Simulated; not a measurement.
# NaTaSe2: a trial structure relaxed

The task: take a trial cell of NaTaSe2 to zero force and stress.

Method: DFT PBE, scalar-relativistic, plane waves, PAW.

## 1. Starting point

Symmetry: P6_3/mmc, No. 194, hexagonal system. Conventional cell: a = 3.306 Å, b = 3.306 Å, c = 16.032 Å, α = 90.00°, β = 90.00°, γ = 120.00°. Na (site symmetry -3m) is surrounded by 6 Se at 3.11 Å and 6 Na at 3.31 Å. Around Ta (site symmetry -6m2) lie 6 Se at 2.46 Å. Around Se (site symmetry 3m) lie 3 Ta at 2.46 Å and 3 Na at 3.11 Å.

Structure file:

```cif
data_structure
_symmetry_space_group_name_H-M 'P6_3/mmc'
_symmetry_Int_Tables_number 194
_cell_length_a 3.3063
_cell_length_b 3.3063
_cell_length_c 16.0323
_cell_angle_alpha 90.000
_cell_angle_beta 90.000
_cell_angle_gamma 120.000
_cell_volume 151.78
loop_
_atom_site_label
_atom_site_type_symbol
_atom_site_symmetry_multiplicity
_atom_site_Wyckoff_symbol
_atom_site_fract_x
_atom_site_fract_y
_atom_site_fract_z
_atom_site_occupancy
Na1 Na 2 a 0.00000 0.00000 0.00000 1
Ta1 Ta 2 b 0.00000 0.00000 0.25000 1
Se1 Se 4 f 0.33333 0.66667 0.15300 1
```

The cell is invented: species swapped into a database cell of KNbS2 (P6_3/mmc, No. 194), with Na on the K sites, Ta on the Nb sites and Se on the S sites. Its size is a rough estimate.

## 2. The guess as it stands, on a coarse mesh

The input, input.yaml:

```yaml
crystal:
  lattice:
    - [3.3062956, 0.0, 0.0]
    - [-1.6531478, 2.86333598, 0.0]
    - [0.0, 0.0, 16.0323306]
  atoms:
    - { symbol: Na, position: [0.0, 0.0, 0.0] }
    - { symbol: Na, position: [0.0, 0.0, 0.5] }
    - { symbol: Ta, position: [0.0, 0.0, 0.25] }
    - { symbol: Ta, position: [0.0, 0.0, 0.75] }
    - { symbol: Se, position: [0.33333333, 0.66666667, 0.153] }
    - { symbol: Se, position: [0.66666667, 0.33333333, 0.653] }
    - { symbol: Se, position: [0.33333333, 0.66666667, 0.347] }
    - { symbol: Se, position: [0.66666667, 0.33333333, 0.847] }
basis:
  ecutwfc: 420
kpoints:
  mp_grid: { grid: [6, 6, 1] }
hamiltonian:
  xc: pbe
scf:
  occupations: { method: gaussian, width: 0.1 }
  lower_state_search: "off"
output:
  forces: true
  stress: true
  eigenvalues: true
```

On the command line:

```console
$ dft run input.yaml --threads 1 --pin off --max-ram 2048MiB --backend cpu --events-out ev --progress --plain --runs-dir out
```

The log of the run (excerpt; [...] marks lines left out):

```text
Warning: RAYON_NUM_THREADS=1 ignored (pool sized by the plan → 1); use --threads N
[...]
Pseudopotentials: kind: paw
Pseudopotential: Na, paw, valence charge 9, recommended cutoff 420 eV (normal), Na.paw
Pseudopotential: Ta, paw, valence charge 13, recommended cutoff 420 eV (normal), Ta.paw
Pseudopotential: Se, paw, valence charge 16, recommended cutoff 420 eV (normal), Se.paw
Functional definition: PBE
[...]
Crystal: 8 atoms, lattice volume = 151.779 Å³
Basis set: ecut = 420 eV, 3017 PW (Γ), exchange–correlation on 48×48×216 points (8 copies of the dense FFT grid, shifted against one another)
Bands: 65, of which v1, the nominal top of the filled ones, is band 54 counted from 1 (53 counted from 0)
[...]
Entropy (-TS):   -0.014944 eV (-1.868 meV/atom)
Fermi energy:    12.557383 eV
[...]
--- Forces (eV/Å), atoms counted from 1 ---
  atom   1  Na     0.00000000    -0.00000000    -0.00000000
  atom   2  Na     0.00000000    -0.00000000     0.00000000
  atom   3  Ta    -0.00000000     0.00000000     0.00000000
  atom   4  Ta     0.00000000     0.00000000     0.00000000
  atom   5  Se     0.00000000     0.00000000    -3.42902675
  atom   6  Se    -0.00000000    -0.00000000    -3.42902675
  atom   7  Se     0.00000000     0.00000000     3.42902675
  atom   8  Se     0.00000000    -0.00000000     3.42902675
[...]
--- Stress (GPa, compression-positive) ---
       21.375834       0.000000       0.000000
        0.000000      21.375834       0.000000
        0.000000       0.000000      17.392966
  P = ⅓ Tr σ = 20.0482 GPa (200.482 kbar)
--- Band table (eV; the first three rows and the last of 7) ---
[...]
```

Wall time 4.5 s (1 thread of Arm Neoverse V1, shared host); peak memory 0.42 GiB.

Read-out: pressure 20.0 GPa, largest force 3.43 eV/Å, gap on this mesh 0.04 eV. A cheap, loose relaxation comes first.

## 3. Spin check on a coarse mesh

input.yaml: that of step 2 with these lines changed.

```diff
@@ -8,4 +8,4 @@
     - { symbol: Na, position: [0.0, 0.0, 0.5] }
-    - { symbol: Ta, position: [0.0, 0.0, 0.25] }
-    - { symbol: Ta, position: [0.0, 0.0, 0.75] }
+    - { symbol: Ta, position: [0.0, 0.0, 0.25], spin: 1.0 }
+    - { symbol: Ta, position: [0.0, 0.0, 0.75], spin: 1.0 }
     - { symbol: Se, position: [0.33333333, 0.66666667, 0.153] }
@@ -27 +27,4 @@
   eigenvalues: true
+  populations: true
+magnetization:
+  spin_polarized: true
```

On the command line:

```console
$ dft run input.yaml --threads 1 --pin off --max-ram 2048MiB --backend cpu --events-out ev --progress --plain --runs-dir out
```

The log of the run (excerpt; [...] marks lines left out):

```text
[...]
SCF converged after 17 iterations
Magnetization: 0.0000 μB (54.0000 up, 54.0000 down)
Absolute magnetization: 0.0000 μB (∫|ρ↑−ρ↓|, with the PAW one-centre terms)
Spin contamination: 0.0000 ħ² per cell (⟨S²⟩ above its minimum at these occupations)
[...]
Free energy (F): -44719.037582 eV
[...]
E sigma→0 (E₀):  -44719.030110 eV
Entropy (-TS):   -0.014944 eV (-1.868 meV/atom)
Fermi energy:    12.557384 eV
[...]
  P = ⅓ Tr σ = 20.0482 GPa (200.482 kbar)
--- Band table (eV; the first three rows and the last of 14) ---
[...]
--- Löwdin populations: 8 sites ---
  site symbol       q [e]    m [muB]
     0     Na      8.4374     0.0000
     1     Na      8.4374     0.0000
     2     Ta     12.8121     0.0000
     3     Ta     12.8121     0.0000
     4     Se     16.2599    -0.0000
     5     Se     16.2599    -0.0000
     6     Se     16.2599    -0.0000
     7     Se     16.2599    -0.0000
  spilling = 0.004274 (of n_electrons = 108.000000)
```

Wall time 19 s (1 thread of Arm Neoverse V1, shared host); peak memory 0.49 GiB.

By site:

```csv
atom,Löwdin electrons
Na1,8.44
Na2,8.44
Ta3,12.81
Ta4,12.81
Se5,16.26
Se6,16.26
Se7,16.26
Se8,16.26
```

The Löwdin counts miss 0.46 of the 108 electrons, which the atomic orbitals do not span, so they are no charges.

The same cell is solved with trial moments on Ta. The largest site moment that stays is 0.00 μB and the cell's total 0.00 μB. The workflow keeps spin only above 0.25 μB on a site, so the next run goes without spin.

[end of part 1 of 4]
